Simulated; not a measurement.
# YSb: one candidate structure, part 3 of 3

Aim: relax YSb from this start, wurtzite type (P6_3mc, No. 186), and see where it ends.

DFT PBE, scalar-relativistic, plane waves, PAW.

### 4 Full relaxation

Contents of input.yaml:

```yaml
crystal:
  lattice:
    - [5.278129243, 0.0, 0.0]
    - [-2.6390646215, 4.5709940089, 0.0]
    - [0.0, 0.0, 6.133761318]
  atoms:
    - { symbol: "Y", position: [0.3333333333, 0.6666666667, 0.75] }
    - { symbol: "Y", position: [0.6666666667, 0.3333333333, 0.25] }
    - { symbol: Sb, position: [0.3333333333, 0.6666666667, 0.25] }
    - { symbol: Sb, position: [0.6666666667, 0.3333333333, 0.75] }
basis:
  ecutwfc: 420
kpoints:
  mp_grid: { grid: [12, 12, 8] }
hamiltonian:
  xc: pbe
scf:
  occupations: { method: gaussian, width: 0.1 }
output:
  forces: true
  stress: true
  eigenvalues: true
relax:
  adjacent_minimum: "off"
  f_tol: 0.01
  max_steps: 80
  cell: { stress_tol: 0.05 }
```

Run with:

```
$ dft run input.yaml --threads 1 --pin off --max-ram 2560MiB --backend cpu --events-out ev --progress --plain --runs-dir out
```

Log (excerpt; [...] marks lines left out):

```text
Warning: RAYON_NUM_THREADS=1 ignored (pool sized by the plan → 1); use --threads N
[...]
Pseudopotentials: kind: paw
Pseudopotential: Y, paw, valence charge 11, recommended cutoff 420 eV (normal), Y.paw
Pseudopotential: Sb, paw, valence charge 15, recommended cutoff 420 eV (normal), Sb.paw
Functional definition: PBE
[...]
Crystal: 4 atoms, lattice volume = 147.985 Å³
[...]
  cell:  # Å, volume = 148.2835 Å³
    - [5.286226388633288, 0.0, 0.0]
    - [-2.643113194316644, 4.578006342712099, 0.0]
    - [0.0, 0.0, 6.127323395114912]
  atoms:
    - { symbol: Y, position: [0.3333333333333333, 0.6666666666666666, 0.75] }
    - { symbol: Y, position: [0.6666666666666666, 0.3333333333333333, 0.25] }
    - { symbol: Sb, position: [0.3333333333333333, 0.6666666666666666, 0.25] }
    - { symbol: Sb, position: [0.6666666666666666, 0.3333333333333333, 0.75] }
```

It took 70 s on 1 thread of Intel Xeon Platinum 8488C (Sapphire Rapids), shared host; peak memory 0.69 GiB.

The steps of the relaxation:

| step | E - E(step 1) (eV/cell) | largest force component (eV/Å) | pressure (GPa) | volume (Å³) |
| --- | --- | --- | --- | --- |
| 1 | 0.0000 | 0.0000 | 0.08 | 147.98 |
| 2 | -0.0002 | 0.0000 | -0.05 | 148.46 |
| 3 | -0.0003 | 0.0000 | 0.00 | 148.28 |
| 4 | -0.0003 | 0.0000 | 0.00 | 148.28 |

Step 1 is the start. Step 4 repeats the geometry before it on a plane-wave basis chosen anew for that cell, so its energy need not be comparable with the rows above.

|  | before | after | change |
| --- | --- | --- | --- |
| a (Å) | 5.278 | 5.286 | +0.2 % |
| b (Å) | 5.278 | 5.286 | +0.2 % |
| c (Å) | 6.134 | 6.127 | -0.1 % |
| volume (Å³/atom) | 37.00 | 37.07 | +0.2 % |
| shortest distance (Å) | 3.047 | 3.052 | +0.2 % |
| space group (0.01 Å) | P6_3/mmc | P6_3/mmc | same |

Forces and stress were held to the start's 24 operations: a distortion of lower symmetry was not tested.

### 5 Changed: ecutrho_ratio 6, hubbard.sites [{species: Y, l: d, u_eff: 8.0}], hubbard.double_counting amf

Contents of input.yaml:

```yaml
crystal:
  lattice:
    - [5.2862263886, 0.0, 0.0]
    - [-2.6431131943, 4.5780063427, 0.0]
    - [0.0, 0.0, 6.1273233951]
  atoms:
    - { symbol: "Y", position: [0.3333333333, 0.6666666667, 0.75] }
    - { symbol: "Y", position: [0.6666666667, 0.3333333333, 0.25] }
    - { symbol: Sb, position: [0.3333333333, 0.6666666667, 0.25] }
    - { symbol: Sb, position: [0.6666666667, 0.3333333333, 0.75] }
basis:
  ecutwfc: 420
  ecutrho_ratio: 6
kpoints:
  mp_grid: { grid: [12, 12, 8] }
hamiltonian:
  xc: pbe
  hubbard: { sites: [{ species: "Y", l: d, u_eff: 8.0 }], double_counting: amf }
scf:
  occupations: { method: gaussian, width: 0.1 }
output:
  forces: true
  eigenvalues: true
  stress: true
```

Run with:

```
$ dft run input.yaml --threads 1 --pin off --max-ram 2560MiB --backend cpu --events-out ev --progress --plain --runs-dir out
```

Log (excerpt; [...] marks lines left out):

```text
Warning: RAYON_NUM_THREADS=1 ignored (pool sized by the plan → 1); use --threads N
Y: projections on atomic orbitals take those of the free atom [Ar 3d10] 4s2 4p6 4d1 5s2, of charge +0.00 (hamiltonian.pseudopotentials.projection_atoms); the dataset's partial waves leave at most 3.7e-6 of an orbital's norm unspanned inside its sphere
[...]
  atom   1  Y     -0.00000000    -0.00000000     0.00000000
  atom   2  Y     -0.00000000     0.00000000     0.00000000
  atom   3  Sb     0.00000000    -0.00000000     0.00000000
  atom   4  Sb     0.00000000     0.00000000     0.00000000
[...]
--- Stress (GPa, compression-positive) ---
        1.785881       0.000000       0.000000
        0.000000       1.785881       0.000000
        0.000000       0.000000      -1.716146
  P = ⅓ Tr σ = 0.6185 GPa (6.185 kbar)
--- Band table (eV; the first three rows and the last of 95) ---
[...]
Occupation matrices written to <dir>
```

It took 27 s on 1 thread of Intel Xeon Platinum 8488C (Sapphire Rapids), shared host; peak memory 1 GiB.

```
    run     ending                                          energy change  pressure (GPa)  gap (eV)  force (eV/Å)  cycles  time
 step 4  converged                                                      0             0.0      0.00          0.00       -  70 s
variant  converged  -166.7 meV/atom (U changed: no physical gain or loss)             0.6      0.03          0.00      10  27 s
```

Changing the numerical grids and Hubbard U moves the energy by -166.7 meV/atom, and the pressure goes from 0.0 to 0.6 GPa and the mesh shows a spacing of 0.03 eV at the Fermi level, which on a coarse mesh need not be a gap. The U term adds an energy of its own, so the shift says nothing about which run is better.

### 6 Results

This closing draws on all 3 parts. Changes of volume or cell count from the first structure of part 1.

Formation energies count from the elements, computed with the same settings in runs not shown here.

```
                          quantity                                                                       value
                              cell  a = 5.286 Å, b = 5.286 Å, c = 6.127 Å, α = 90.00°, β = 90.00°, γ = 120.00°
                       space group                                                          P6_3/mmc (No. 194)
                            volume                                                               37.07 Å³/atom
                   gap on the mesh                                                                none (metal)
formation energy from the elements                                                              -0.942 eV/atom
```

**Reading.** The structure ended in another space group than at the start: P6_3mc to P6_3/mmc. With -0.94 eV/atom it lies under the elements, which doesn't yet make it stable against other compounds of them. Spin-orbit coupling is left out, which matters for the bands of Sb.
